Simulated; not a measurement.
# Ni3O: a trial structure relaxed, part 4 of 4

Where does Ni3O go from the start given, A15 type (Pm-3n, No. 223)?

DFT r2SCAN, scalar-relativistic, plane waves, PAW. Earlier steps stand in the parts before.

### Step 5. Changed: mp_grid.shift [0.5, 0.5, 0.5], hubbard.sites [{species: Ni, l: d, u_eff: 2.0}], hubbard.double_counting fll, scf.algorithm density_mixing

The input, input.yaml:

```yaml
crystal:
  lattice:
    - [4.3934211132, 0.0, 0.0]
    - [0.0, 4.3934211132, 0.0]
    - [0.0, 0.0, 4.3934211132]
  atoms:
    - { symbol: Ni, position: [0.0, 0.5, 0.25], spin: 1.05 }
    - { symbol: Ni, position: [0.0, 0.5, 0.75], spin: 1.05 }
    - { symbol: Ni, position: [0.25, 0.0, 0.5], spin: 1.05 }
    - { symbol: Ni, position: [0.75, 0.0, 0.5], spin: 1.05 }
    - { symbol: Ni, position: [0.5, 0.75, 0.0], spin: 1.05 }
    - { symbol: Ni, position: [0.5, 0.25, 0.0], spin: 1.05 }
    - { symbol: O, position: [0.0, 0.0, 0.0], spin: 0.31 }
    - { symbol: O, position: [0.5, 0.5, 0.5], spin: 0.31 }
basis:
  ecutwfc: 500
kpoints:
  mp_grid: { grid: [10, 10, 10], shift: [0.5, 0.5, 0.5] }
hamiltonian:
  xc: r2scan
  hubbard: { sites: [{ species: Ni, l: d, u_eff: 2.0 }], double_counting: fll }
scf:
  occupations: { method: gaussian, width: 0.1 }
  algorithm: density_mixing
output:
  forces: true
  eigenvalues: true
  stress: true
magnetization:
  spin_polarized: true
```

Command:

```bash
$ dft run input.yaml --threads 1 --pin off --max-ram 2560MiB --backend cpu --events-out ev --progress --plain --runs-dir out
```

Standard output:

```text
Warning: RAYON_NUM_THREADS=1 ignored (pool sized by the plan → 1); use --threads N
Ni: projections on atomic orbitals take those of the free atom [Ne] 3s2 3p6 3d8 4s2, of charge +0.00 (hamiltonian.pseudopotentials.projection_atoms); the dataset's partial waves leave at most 1.6e-6 of an orbital's norm unspanned inside its sphere
O: projections on atomic orbitals take those of the free atom [He] 2s2 2p4, of charge +0.00 (hamiltonian.pseudopotentials.projection_atoms); the dataset's partial waves leave at most 1.9e-8 of an orbital's norm unspanned inside its sphere
Engine: dft, x86_64-unknown-linux-gnu
Pseudopotentials: kind: paw
Pseudopotential: Ni, paw, valence charge 18, recommended cutoff 500 eV (meta_gga), Ni.paw
Pseudopotential: O, paw, valence charge 6, recommended cutoff 500 eV (meta_gga), O.paw
Functional definition: r2SCAN
  parameter k0 = 0.174
  parameter k1 = 0.065
  parameter a1 = 4.9479
  exchange = r2scan_x(k0 = k0, k1 = k1, a1 = a1)
  correlation = r2scan_c
Crystal: 8 atoms, lattice volume = 84.802 Å³
Basis set: ecut = 500 eV, 2109 PW (Γ), exchange–correlation on 144×144×144 points (64 copies of the dense FFT grid, shifted against one another)
Bands: 77, of which v1, the nominal top of the filled ones, is band 60 counted from 1 (59 counted from 0)
Symmetry: 48 space group operations
Space group: Pm-3n (ITA 223), of the structure as read, at distance tolerance 4.4e-5 Å
Magnetic group: BNS 223.104 (UNI 1606), of the structure as read, at distance tolerance 4.4e-5 Å
k-points: 35 of 1000
Non-local potential: Ni, projectors of the file, l = 0: 3, l = 1: 2, l = 2: 3, l = 3: 1
Non-local potential: O, projectors of the file, l = 0: 2, l = 1: 2, l = 2: 1
PAW form: soft (Blöchl's): semilocal exchange-correlation on the pseudo side does not see the compensation charge
PAW frozen core: Ni, regenerated for the run's functional (the file was generated under x = pbe(κ = 0.804, μ = 0.2195149727645171), c = pbe(β = 0.06672455060314922))
PAW frozen core: O, regenerated for the run's functional (the file was generated under x = pbe(κ = 0.804, μ = 0.2195149727645171), c = pbe(β = 0.06672455060314922))
PAW one-centre angular grid: Ni, 590 points (default); XC on 160 Gauss nodes
PAW one-centre angular grid: O, 302 points (default); XC on 160 Gauss nodes
Initial density: superposition of atomic densities (chi_scale 0.1, normalization cell, long waves kept (reshape's long-wave potential 0.01 eV rms))
Starting moments: Σ|m| = 6.92 μB on 8 of 8 sites
Initial wavefunctions: pseudopotential atomic-orbital guess
Functional: x = r2scan, c = r2scan; τ floored in thin density (d = 2e-4 eV/Å³)
SCF iter   1: F=—  HF=-36219.756666 eV  |F-HF|=—  |Δ(HF+E_count)|=         —  Δρ=3.52e-1 (↑2.03e-1 ↓3.52e-1)  dr2=2.42e2  dr2_τ=1.66e0  dr2_m=9.60e0  M=0.772 μB ∫|m|=1.223 μB  β_m=0.30  ethr=3.10e-3  ⟨swp⟩=5.3  Hψ=18510  notcnv=0  defer=9
preconditioner: auto → Kerker (q_TF=auto, 2.891 Å⁻¹)  [metal: Δε(μ)=0.036 eV  Ē_g=11.882 eV  σ=0.100 eV  W_gap=0.20  n_scr=32 (ndim 8)  ℏωp=34.2 eV  f_vac=0.000  D(μ)=2.47/eV (n_scr^D=18)]
spin=Collinear: Kerker preconditioning applied to the charge; magnetization (m = ρ↑ − ρ↓) channel mixes plain (no charge-response kernel on spin).
SCF iter   2: F=—  HF=-36193.855576 eV  |F-HF|=—  |Δ(HF+E_count)|=    2.59e1  Δρ=7.24e-2 (↑3.61e-2 ↓7.24e-2)  dr2=2.55e0  dr2_τ=1.25e0  dr2_m=7.94e-1  M=5.734 μB ∫|m|=5.999 μB  β_m=0.30  ethr=3.10e-3  ⟨swp⟩=5.1  Hψ=13423  notcnv=0  defer=619  κ⁻¹=1.0e0(r=1)
SCF iter   3: F=—  HF=-36193.479495 eV  |F-HF|=—  |Δ(HF+E_count)|=   3.76e-1  Δρ=3.44e-2 (↑3.44e-2 ↓2.22e-2)  dr2=2.40e0  dr2_τ=1.39e-2  dr2_m=1.89e-1  M=5.367 μB ∫|m|=5.775 μB  β_m=1.00  ethr=2.12e-3  ⟨swp⟩=3.4  Hψ=10223  notcnv=0  defer=616  κ⁻¹=2.6e-3(r=2)
SCF iter   4: F=—  HF=-36193.275267 eV  |F-HF|=—  |Δ(HF+E_count)|=   2.04e-1  Δρ=2.23e-2 (↑2.23e-2 ↓1.59e-2)  dr2=1.29e0  dr2_τ=7.75e-3  dr2_m=3.43e-2  M=5.447 μB ∫|m|=6.100 μB  β_m=1.00  ethr=2.00e-3  ⟨swp⟩=2.1  Hψ=6493  notcnv=0  defer=616  κ⁻¹=1.3e-4(r=3)
SCF iter   5: F=—  HF=-36193.345673 eV  |F-HF|=—  |Δ(HF+E_count)|=   7.04e-2  Δρ=3.07e-2 (↑7.22e-3 ↓3.07e-2)  dr2=8.58e-1  dr2_τ=1.35e-2  dr2_m=1.42e-1  M=5.685 μB ∫|m|=6.497 μB  β_m=0.30  ethr=1.08e-3  ⟨swp⟩=3.3  Hψ=8559  notcnv=0  defer=616  κ⁻¹=3.0e-6(r=4)
SCF iter   6: F=—  HF=-36193.379043 eV  |F-HF|=—  |Δ(HF+E_count)|=   3.34e-2  Δρ=1.73e-2 (↑4.03e-3 ↓1.73e-2)  dr2=1.74e-1  dr2_τ=3.10e-3  dr2_m=5.49e-2  M=5.648 μB ∫|m|=6.503 μB  β_m=0.30  ethr=7.15e-4  ⟨swp⟩=2.1  Hψ=6588  notcnv=0  defer=616  κ⁻¹=2.4e-6(r=5)
SCF iter   7: F=—  HF=-36193.425004 eV  |F-HF|=—  |Δ(HF+E_count)|=   4.60e-2  Δρ=1.01e-2 (↑3.59e-3 ↓1.01e-2)  dr2=3.54e-2  dr2_τ=6.81e-4  dr2_m=2.84e-2  M=5.630 μB ∫|m|=6.515 μB  β_m=0.30  ethr=1.45e-4  ⟨swp⟩=1.5  Hψ=5135  notcnv=0  defer=616  κ⁻¹=1.8e-6(r=6)
SCF iter   8: F=—  HF=-36193.461496 eV  |F-HF|=—  |Δ(HF+E_count)|=   3.65e-2  Δρ=6.65e-3 (↑6.65e-3 ↓5.63e-3)  dr2=3.34e-2  dr2_τ=3.10e-4  dr2_m=1.98e-2  M=5.624 μB ∫|m|=6.529 μB  β_m=1.00  ethr=2.95e-5  ⟨swp⟩=2.0  Hψ=8824  notcnv=0  defer=616
Mixer restart at iter 8: flushing history
spin-set hold released at iteration 8 (site moments contracting): the magnetisation degrees of freedom join the quasi-Newton model from the next iteration; the mixer history was flushed
SCF iter   9: F=—  HF=-36200.332536 eV  |F-HF|=—  |Δ(HF+E_count)|=         —  Δρ=1.02e-1 (↑1.54e-2 ↓1.02e-1)  dr2=1.41e0  dr2_τ=2.94e-2  dr2_m=2.28e0  M=6.239 μB ∫|m|=7.057 μB  β_m=1.00  ethr=2.78e-5  ⟨swp⟩=2.5  Hψ=7616  notcnv=0  defer=616
Mixer restart at iter 9: flushing history
SCF iter  10: F=—  HF=-36195.537982 eV  |F-HF|=—  |Δ(HF+E_count)|=    4.79e0  Δρ=1.72e-2 (↑5.97e-3 ↓1.72e-2)  dr2=3.17e-1  dr2_τ=1.35e-3  dr2_m=3.47e-2  M=6.509 μB ∫|m|=7.254 μB  β_m=1.00  ethr=4.17e-5  ⟨swp⟩=3.0  Hψ=13203  notcnv=0  defer=623
SCF iter  11: F=—  HF=-36195.517390 eV  |F-HF|=—  |Δ(HF+E_count)|=   2.06e-2  Δρ=6.29e-3 (↑6.02e-3 ↓6.29e-3)  dr2=7.31e-2  dr2_τ=7.85e-4  dr2_m=1.01e-3  M=6.479 μB ∫|m|=7.200 μB  β_m=1.00  ethr=4.17e-5  ⟨swp⟩=2.4  Hψ=10825  notcnv=0  defer=620  κ⁻¹=1.0e0(r=1)
SCF iter  12: F=—  HF=-36195.535633 eV  |F-HF|=—  |Δ(HF+E_count)|=   1.82e-2  Δρ=4.26e-3 (↑4.18e-3 ↓4.26e-3)  dr2=3.32e-2  dr2_τ=1.33e-4  dr2_m=1.41e-4  M=6.483 μB ∫|m|=7.191 μB  β_m=1.00  ethr=4.17e-5  ⟨swp⟩=1.3  Hψ=4860  notcnv=0  defer=620  κ⁻¹=5.2e-2(r=2)
Mixer restart at iter 12: flushing history
SCF iter  13: F=—  HF=-36192.480201 eV  |F-HF|=—  |Δ(HF+E_count)|=         —  Δρ=5.46e-3 (↑1.75e-3 ↓5.46e-3)  dr2=1.33e-2  dr2_τ=1.05e-4  dr2_m=4.63e-3  M=6.464 μB ∫|m|=7.147 μB  β_m=1.00  ethr=2.77e-5  ⟨swp⟩=2.2  Hψ=7308  notcnv=0  defer=620
Mixer restart at iter 13: flushing history
SCF iter  14: F=—  HF=-36195.545995 eV  |F-HF|=—  |Δ(HF+E_count)|=    3.07e0  Δρ=3.19e-3 (↑1.19e-3 ↓3.19e-3)  dr2=5.26e-3  dr2_τ=5.84e-5  dr2_m=1.49e-3  M=6.486 μB ∫|m|=7.166 μB  β_m=1.00  ethr=4.17e-5  ⟨swp⟩=2.4  Hψ=8031  notcnv=0  defer=620
SCF iter  15: F=—  HF=-36195.545464 eV  |F-HF|=—  |Δ(HF+E_count)|=   5.31e-4  Δρ=1.25e-3 (↑9.98e-4 ↓1.25e-3)  dr2=1.03e-3  dr2_τ=3.07e-5  dr2_m=3.22e-5  M=6.479 μB ∫|m|=7.161 μB  β_m=1.00  ethr=4.38e-6  ⟨swp⟩=2.1  Hψ=8482  notcnv=0  defer=620  κ⁻¹=1.0e0(r=1)
SCF iter  16: F=—  HF=-36195.547003 eV  |F-HF|=—  |Δ(HF+E_count)|=   1.54e-3  Δρ=1.09e-3 (↑7.47e-4 ↓1.09e-3)  dr2=5.65e-4  dr2_τ=1.17e-5  dr2_m=4.81e-5  M=6.482 μB ∫|m|=7.167 μB  β_m=1.00  ethr=8.60e-7  ⟨swp⟩=2.0  Hψ=6719  notcnv=0  defer=620  κ⁻¹=5.6e-2(r=2)
SCF iter  17: F=—  HF=-36195.548719 eV  |F-HF|=—  |Δ(HF+E_count)|=   1.72e-3  Δρ=6.94e-4 (↑4.92e-4 ↓6.94e-4)  dr2=2.60e-4  dr2_τ=4.24e-6  dr2_m=1.70e-5  M=6.486 μB ∫|m|=7.179 μB  β_m=1.00  ethr=4.71e-7  ⟨swp⟩=2.0  Hψ=7963  notcnv=0  defer=620  κ⁻¹=8.8e-3(r=3)
SCF iter  18: F=—  HF=-36195.549496 eV  |F-HF|=—  |Δ(HF+E_count)|=   7.76e-4  Δρ=4.16e-4 (↑2.74e-4 ↓4.16e-4)  dr2=9.39e-5  dr2_τ=1.33e-6  dr2_m=5.99e-6  M=6.489 μB ∫|m|=7.190 μB  β_m=1.00  ethr=2.17e-7  ⟨swp⟩=2.0  Hψ=7975  notcnv=0  defer=620  κ⁻¹=4.8e-3(r=4)
SCF iter  19: F=—  HF=-36195.549825 eV  |F-HF|=—  |Δ(HF+E_count)|=   3.29e-4  Δρ=1.89e-4 (↑1.44e-4 ↓1.89e-4)  dr2=3.28e-5  dr2_τ=2.18e-7  dr2_m=1.16e-6  M=6.492 μB ∫|m|=7.199 μB  β_m=1.00  ethr=7.83e-8  ⟨swp⟩=2.1  Hψ=9018  notcnv=0  defer=620  κ⁻¹=4.6e-4(r=5)
SCF iter  20: F=—  HF=-36195.549922 eV  |F-HF|=—  |Δ(HF+E_count)|=   9.69e-5  Δρ=6.71e-5 (↑4.58e-5 ↓6.71e-5)  dr2=4.61e-6  dr2_τ=3.13e-8  dr2_m=6.88e-7  M=6.495 μB ∫|m|=7.205 μB  β_m=1.00  ethr=2.73e-8  ⟨swp⟩=2.1  Hψ=9051  notcnv=0  defer=620  κ⁻¹=1.5e-4(r=6)
SCF iter  21: F=—  HF=-36195.549927 eV  |F-HF|=—  |Δ(HF+E_count)|=         —  Δρ=2.84e-5 (↑2.84e-5 ↓2.79e-5)  dr2=9.03e-7  dr2_τ=1.59e-8  dr2_m=8.74e-9  M=6.496 μB ∫|m|=7.206 μB  β_m=1.00  ethr=3.84e-9  ⟨swp⟩=2.0  Hψ=8992  notcnv=0  defer=620
Mixer restart at iter 21: flushing history
SCF iter  22: F=—  HF=-36193.175156 eV  |F-HF|=—  |Δ(HF+E_count)|=         —  Δρ=3.83e-2 (↑4.13e-3 ↓3.83e-2)  dr2=3.83e-1  dr2_τ=5.83e-3  dr2_m=2.85e-1  M=6.107 μB ∫|m|=6.897 μB  ethr=4.17e-5  ⟨swp⟩=1.5  Hψ=6009  notcnv=0  defer=620
Mixer restart at iter 22: flushing history
SCF iter  23: F=—  HF=-36195.549927 eV  |F-HF|=—  |Δ(HF+E_count)|=         —  Δρ=2.62e-5 (↑2.62e-5 ↓2.31e-5)  dr2=7.34e-7  dr2_τ=1.58e-8  dr2_m=1.76e-8  M=6.496 μB ∫|m|=7.206 μB  β_m=1.00  ethr=7.53e-10  ⟨swp⟩=3.9  Hψ=15362  notcnv=0  defer=527
SCF iter  24: F=—  HF=-36195.549928 eV  |F-HF|=—  |Δ(HF+E_count)|=   6.61e-7  Δρ=2.05e-5 (↑2.05e-5 ↓1.80e-5)  dr2=4.89e-7  dr2_τ=9.12e-9  dr2_m=5.77e-9  M=6.496 μB ∫|m|=7.206 μB  β_m=1.00  ethr=6.11e-10  ⟨swp⟩=1.0  Hψ=6231  notcnv=0  defer=527  κ⁻¹=1.0e0(r=1)
SCF iter  25: F=—  HF=-36195.549929 eV  |F-HF|=—  |Δ(HF+E_count)|=   1.03e-6  Δρ=7.95e-6 (↑6.97e-6 ↓7.95e-6)  dr2=1.21e-7  dr2_τ=1.14e-9  dr2_m=3.30e-9  M=6.496 μB ∫|m|=7.206 μB  β_m=1.00  ethr=4.07e-10  ⟨swp⟩=2.0  Hψ=8960  notcnv=0  defer=527  κ⁻¹=3.5e-2(r=2)
SCF iter  26: F=-36195.549929 eV  HF=-36195.549929 eV  |F-HF|=3.62e-8  |Δ(HF+E_count)|=   1.10e-7  Δρ=6.28e-6 (↑5.31e-6 ↓6.28e-6)  dr2=5.65e-8  dr2_τ=2.77e-10  dr2_m=4.12e-10  M=6.496 μB ∫|m|=7.206 μB  ethr=8.33e-11  ⟨swp⟩=10.3  Hψ=27858  notcnv=0
SCF 1 converged in 26 iterations: F = -36195.549929 eV  dr2 = 5.65e-8
this state was not tested for a lower state beside it, because the mixer in use, unlike msr1, does not test its closes by its own steps (another_mixer; see scf.mixing.algorithm and scf.lower_state_search)
SCF converged after 26 iterations
Magnetization: 6.4958 μB (63.2479 up, 56.7521 down)
Absolute magnetization: 7.2068 μB (∫|ρ↑−ρ↓|, with the PAW one-centre terms)
Spin contamination: 0.2415 ħ² per cell (⟨S²⟩ above its minimum at these occupations)
Per-site moments (μB) at R_I (Å): [(1.0709049519351337, 0.9061431045974998), (1.0709049519351341, 0.9061431045974998), (1.0709049519351346, 0.9061431045974998), (1.0709049519351352, 0.9061431045974998), (1.070904951935134, 0.9061431045974998), (1.0709049519351335, 0.9061431045974998), (0.0923236578865296, 1.0130987896113561), (0.0923236578865295, 1.0130987896113561)]
Free energy (F): -36195.549929 eV
Harris-Foulkes:  -36195.549929 eV  (|F-HF|=3.62e-8)
Internal energy: -36195.531540 eV  (E = F + TS)
E sigma→0 (E₀):  -36195.540734 eV
Entropy (-TS):   -0.018389 eV (-2.299 meV/atom)
Fermi energy:    15.555954 eV
--- Per-component energies (eV) ---
  E_band       = -2115.081739
  E_kinetic    = 2033.799004
  E_local      = -22942.710526  (includes V_loc(G=0)·N_el)
  E_nonlocal   = 3993.453814
  E_hartree    = 9589.379745
  E_xc         = -608.189540
  E_vxc        = -894.420153  (∫ρ·V_xc dr)
  E_hubbard    = 2.899363  (on-site DFT+U / exact-exchange correction)
  E_vhub       = -46.456894  (the Hubbard potential's part of the band-sum identity)
  E_paw        = -10222.603095  (= ΣΔE_a)
  E_vpaw       = -3500.754876  (= ΣTr[D̂ρ^β])
  E_aug_tail   = 0.003400  (compensation charges beyond the density's cutoff)
  E_vtau       = 63.235330  (kinetic-family band-sum trace: ∫τ·v_τ [+ j·A + Jᵃ·Aᵃ] dr)
  E_ewald      = -18039.699413
  E_core_change = -1.864293  (= ΣΔE_core)
  E_smearing   = -0.018389  (= −TS)
  E_closure    = -0.000000  (closes the sum)
  Σ components = -36195.549929   (vs F -36195.549929, Δ=0.00e0)
--- Forces (eV/Å), atoms counted from 1 ---
  atom   1  Ni     0.00000000     0.00000000    -0.00000000
  atom   2  Ni     0.00000000     0.00000000    -0.00000000
  atom   3  Ni    -0.00000000    -0.00000000    -0.00000000
  atom   4  Ni    -0.00000000     0.00000000     0.00000000
  atom   5  Ni     0.00000000     0.00000000     0.00000000
  atom   6  Ni    -0.00000000     0.00000000     0.00000000
  atom   7  O      0.00000000     0.00000000    -0.00000000
  atom   8  O      0.00000000    -0.00000000     0.00000000
  max |Σ_I F_I| component: 9.37e-17 eV/Å
--- Stress (GPa, compression-positive) ---
        7.754336       0.000000       0.000000
       -0.000000       7.754336       0.000000
        0.000000       0.000000       7.754336
  P = ⅓ Tr σ = 7.7543 GPa (77.543 kbar)
--- Band table (eV; the first three rows and the last of 70) ---
  k-point 0 ↑: bands = ["-92.4137", "-92.4037", "-92.4037", "-92.3577", "-92.3577", "-92.3576", "-51.7408", "-51.7406", "-51.7406", "-51.6850", "-51.6825", "-51.6825", "-51.6771", "-51.6771", "-51.6759", "-51.6630", "-51.6621", "-51.6621", "-50.7598", "-50.7598", "-50.7329", "-50.3385", "-50.3383", "-50.3383", "-4.3373", "-4.0544", "8.8681", "9.2176", "9.2176", "9.2953", "9.2953", "9.3263", "9.6361", "9.6916", "9.6916", "10.4720", "10.5448", "10.5448", "10.7709", "10.7709", "10.9469", "10.9605", "11.0663", "11.3762", "11.4020", "11.4020", "11.7689", "11.7689", "11.8058", "12.7897", "12.7897", "13.3554", "13.3803", "13.3803", "13.3920", "13.3920", "13.3988", "13.6628", "13.6628", "13.7396", "13.9522", "13.9522", "13.9744", "16.2515", "16.2515", "20.0711", "20.3467", "20.3467", "23.5251", "23.5251", "23.8880", "23.9804", "23.9804", "24.4424", "26.6034", "27.1179", "27.1179"]
  k-point 1 ↑: bands = ["-92.4126", "-92.4040", "-92.4018", "-92.3598", "-92.3577", "-92.3576", "-51.7401", "-51.7400", "-51.7378", "-51.6887", "-51.6858", "-51.6836", "-51.6769", "-51.6734", "-51.6732", "-51.6647", "-51.6632", "-51.6622", "-50.7589", "-50.7506", "-50.7233", "-50.3590", "-50.3385", "-50.3384", "-4.3159", "-4.0604", "8.5424", "9.0398", "9.1953", "9.2858", "9.3582", "9.3922", "9.7736", "9.7918", "10.0038", "10.3260", "10.5449", "10.5619", "10.7708", "10.8050", "10.9898", "11.0276", "11.2415", "11.3404", "11.3434", "11.4085", "11.8048", "11.8135", "11.8903", "12.7483", "12.7642", "13.2780", "13.2988", "13.3702", "13.3729", "13.3977", "13.4099", "13.4501", "13.6641", "13.7656", "13.7810", "13.9329", "13.9479", "16.3951", "16.4901", "19.6083", "20.2772", "20.2792", "22.8339", "23.2691", "23.7179", "24.0023", "24.1512", "24.9974", "27.1048", "27.6168", "28.3579"]
  k-point 2 ↑: bands = ["-92.4111", "-92.4047", "-92.3979", "-92.3640", "-92.3577", "-92.3577", "-51.7391", "-51.7389", "-51.7325", "-51.6926", "-51.6883", "-51.6873", "-51.6757", "-51.6707", "-51.6704", "-51.6665", "-51.6647", "-51.6632", "-50.7572", "-50.7469", "-50.6909", "-50.3981", "-50.3385", "-50.3384", "-4.2772", "-4.0741", "8.2391", "8.7361", "9.2010", "9.2613", "9.4896", "9.5199", "9.9542", "9.9571", "10.2260", "10.2566", "10.5843", "10.6010", "10.7661", "10.9064", "11.0426", "11.0758", "11.2113", "11.3231", "11.3834", "11.3861", "11.8848", "11.8880", "11.9971", "12.6888", "12.7214", "13.1775", "13.1915", "13.2943", "13.2971", "13.3629", "13.3762", "13.4328", "13.4329", "13.7408", "13.8041", "13.9028", "13.9124", "16.3842", "16.8565", "19.1242", "20.0521", "20.1551", "22.4599", "22.9353", "23.2415", "24.2732", "24.4171", "25.7842", "27.9435", "28.0514", "28.1711"]
  k-point 34 ↓: bands = ["-90.4811", "-90.4800", "-90.4800", "-90.4718", "-90.4718", "-90.4710", "-49.5464", "-49.5464", "-49.5442", "-49.5023", "-49.5022", "-49.4888", "-49.4888", "-49.4853", "-49.4634", "-49.4593", "-49.4593", "-49.4521", "-49.4521", "-49.4487", "-49.4449", "-49.4449", "-49.4448", "-49.4448", "-3.8973", "-3.8958", "8.9108", "9.1165", "9.1165", "9.5215", "9.5215", "9.7201", "12.0352", "12.0392", "12.0392", "12.1539", "12.1652", "12.1652", "12.3950", "12.4447", "12.4447", "12.6187", "12.6187", "12.8229", "12.9806", "12.9806", "13.0388", "13.0388", "13.4553", "13.4803", "13.7345", "13.7615", "13.7615", "14.2491", "14.2491", "14.2650", "16.2900", "16.3057", "16.3057", "16.5218", "16.5218", "16.5449", "18.0917", "18.4028", "18.5741", "18.5741", "18.7885", "18.7885", "20.4309", "20.5447", "29.0531", "29.0531", "29.3006", "29.3006", "30.1362", "30.3130", "30.3130"]
Occupation matrices written to <dir>
```

Run time: 85 s. Hardware: 1 thread of Intel Xeon 6975P-C (Granite Rapids), shared host; peak memory 1.2 GiB.

| run | ending | energy change | pressure (GPa) | gap (eV) | abs. moment (μB) | force (eV/Å) | cycles | time |
| --- | --- | --- | --- | --- | --- | --- | --- | --- |
| step 4 | converged | 0 | 0.0 | 0.00 | 6.88 | 0.00 | - | 8 min |
| variant | converged | +471.0 meV/atom (U changed: no physical gain or loss) | 7.8 | 0.00 | 7.21 | 0.00 | 26 | 85 s |

Changing the k-point mesh, Hubbard U and solver moves the energy by +471.0 meV/atom, and the pressure goes from 0.0 to 7.8 GPa and the absolute moment goes from 6.88 to 7.21 μB. The U term adds an energy of its own, so the shift says nothing about which run is better.

### Step 6. Results

The summary covers parts 1 to 4. Changes of volume or cell count from the first structure of part 1.

Formation energies count from the elements, computed with the same settings in runs not shown here.

| quantity | value |
| --- | --- |
| cell | a = 4.393 Å, b = 4.393 Å, c = 4.393 Å, α = 90.00°, β = 90.00°, γ = 90.00° |
| space group | Pm-3n (No. 223) |
| volume | 10.60 Å³/atom |
| gap on the mesh | none (metal) |
| formation energy from the elements | +0.551 eV/atom |
| largest moment | 1.00 μB |

In words: The space group stayed Pm-3n, and from the first guess the volume went from 9.52 to 10.60 Å³/atom. The formation energy of +0.55 eV/atom is positive, so the elements lie lower than this structure; another structure of the compound can lie lower. The magnetic state reached may not be the lowest one.
